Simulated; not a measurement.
# Al2BSb3: one candidate of a structure search

The task: take a trial cell of Al2BSb3 to zero force and stress.

Program: an electronic-structure code. Level of theory: DFT PBE, scalar-relativistic, plane waves, PAW. These are calculated values, not measurements.

## (1) The system as given

The structure is tetragonal, space group I-4m2 (No. 119). Conventional cell: a = 3.935 Å, b = 3.935 Å, c = 16.694 Å, α = 90.00°, β = 90.00°, γ = 90.00°. Around Al (site symmetry 2mm) lie 4 Sb at 2.41 Å. B (site symmetry -4m2) has 4 Sb at 2.41 Å as nearest neighbours. Sb (site symmetry 2mm) has 2 B at 2.41 Å and 2 Al at 2.41 Å as nearest neighbours. Sb (site symmetry -4m2) has 4 Al at 2.41 Å as nearest neighbours.

As a file:

```xyz
6
Lattice="-1.9675 1.9675 8.3472 1.9675 -1.9675 8.3472 1.9675 1.9675 -8.3472" Properties=species:S:1:pos:R:3 pbc="T T T"
Al    0.0000    1.9675    6.9560
Al    0.0000    1.9675    1.3912
B     1.9675    0.0000    4.1736
Sb    0.0000    0.0000   11.1296
Sb    0.0000    0.0000    0.0000
Sb    0.0000    0.0000    5.5648
```

The start is an ordering of an alloy on its end members' structure types: elements ordered on the sites of the AlSb type, B/Al on Al (I-4m2, No. 119).

## (2) The guess as it stands, on a coarse mesh

Input file input.yaml:

```yaml
crystal:
  lattice:
    - [-1.96745419, 1.96745419, 8.34720119]
    - [1.96745419, -1.96745419, 8.34720119]
    - [1.96745419, 1.96745419, -8.34720119]
  atoms:
    - { symbol: Al, position: [0.91666667, 0.41666667, 0.5] }
    - { symbol: Al, position: [0.58333333, 0.08333333, 0.5] }
    - { symbol: B, position: [0.25, 0.75, 0.5] }
    - { symbol: Sb, position: [0.66666667, 0.66666667, 0.0] }
    - { symbol: Sb, position: [0.0, 0.0, 0.0] }
    - { symbol: Sb, position: [0.33333333, 0.33333333, 0.0] }
basis:
  ecutwfc: 420
kpoints:
  mp_grid: { grid: [6, 6, 6] }
hamiltonian:
  xc: pbe
scf:
  occupations: { method: gaussian, width: 0.1 }
  lower_state_search: "off"
output:
  forces: true
  stress: true
  eigenvalues: true
```

Started as:

```
> dft run input.yaml --threads 1 --pin off --max-ram 2560MiB --backend cpu --events-out ev --progress --plain --runs-dir out
```

What it wrote, cut to the lines that bear on the results:

```text
Warning: RAYON_NUM_THREADS=1 ignored (pool sized by the plan → 1); use --threads N
[...]
Pseudopotentials: kind: paw
Pseudopotential: Al, paw, valence charge 3, recommended cutoff 420 eV (normal), Al.paw
Pseudopotential: B, paw, valence charge 3, recommended cutoff 420 eV (normal), B.paw
Pseudopotential: Sb, paw, valence charge 15, recommended cutoff 420 eV (normal), Sb.paw
Functional definition: PBE
[...]
Crystal: 6 atoms, lattice volume = 129.244 Å³
Basis set: ecut = 420 eV, 2543 PW (Γ), FFT grids on a1+a3, a2+a3, a3, exchange–correlation on 54×54×120 points (8 copies of the dense FFT grid, shifted against one another)
Bands: 33, of which v1, the nominal top of the filled ones, is band 27 counted from 1 (26 counted from 0)
[...]
SCF converged after 7 iterations
Free energy (F): -20681.149936 eV
[...]
E sigma→0 (E₀):  -20681.149921 eV
Entropy (-TS):   -0.000030 eV (-0.005 meV/atom)
Fermi energy:    9.673095 eV
[...]
--- Forces (eV/Å), atoms counted from 1 ---
  atom   1  Al     0.00000000     0.00000000    -0.20111790
  atom   2  Al     0.00000000     0.00000000     0.20111790
  atom   3  B      0.00000000     0.00000000     0.00000000
  atom   4  Sb    -0.00000000    -0.00000000     3.80766356
  atom   5  Sb    -0.00000000    -0.00000000     0.00000000
  atom   6  Sb    -0.00000000     0.00000000    -3.80766356
[...]
--- Stress (GPa, compression-positive) ---
       19.972100       0.000000       0.000000
        0.000000      19.972100       0.000000
        0.000000       0.000000      18.955187
  P = ⅓ Tr σ = 19.6331 GPa (196.331 kbar)
--- Band table (eV; the first three rows and the last of 30) ---
[...]
```

Wall time 13 s (1 thread of Arm Neoverse V1, shared host); peak memory 0.37 GiB.

The probe gives pressure 19.6 GPa, largest force 3.81 eV/Å, gap on this mesh 0.36 eV. A cheap, loose relaxation comes first.

(Continued in part 2 of 3.)
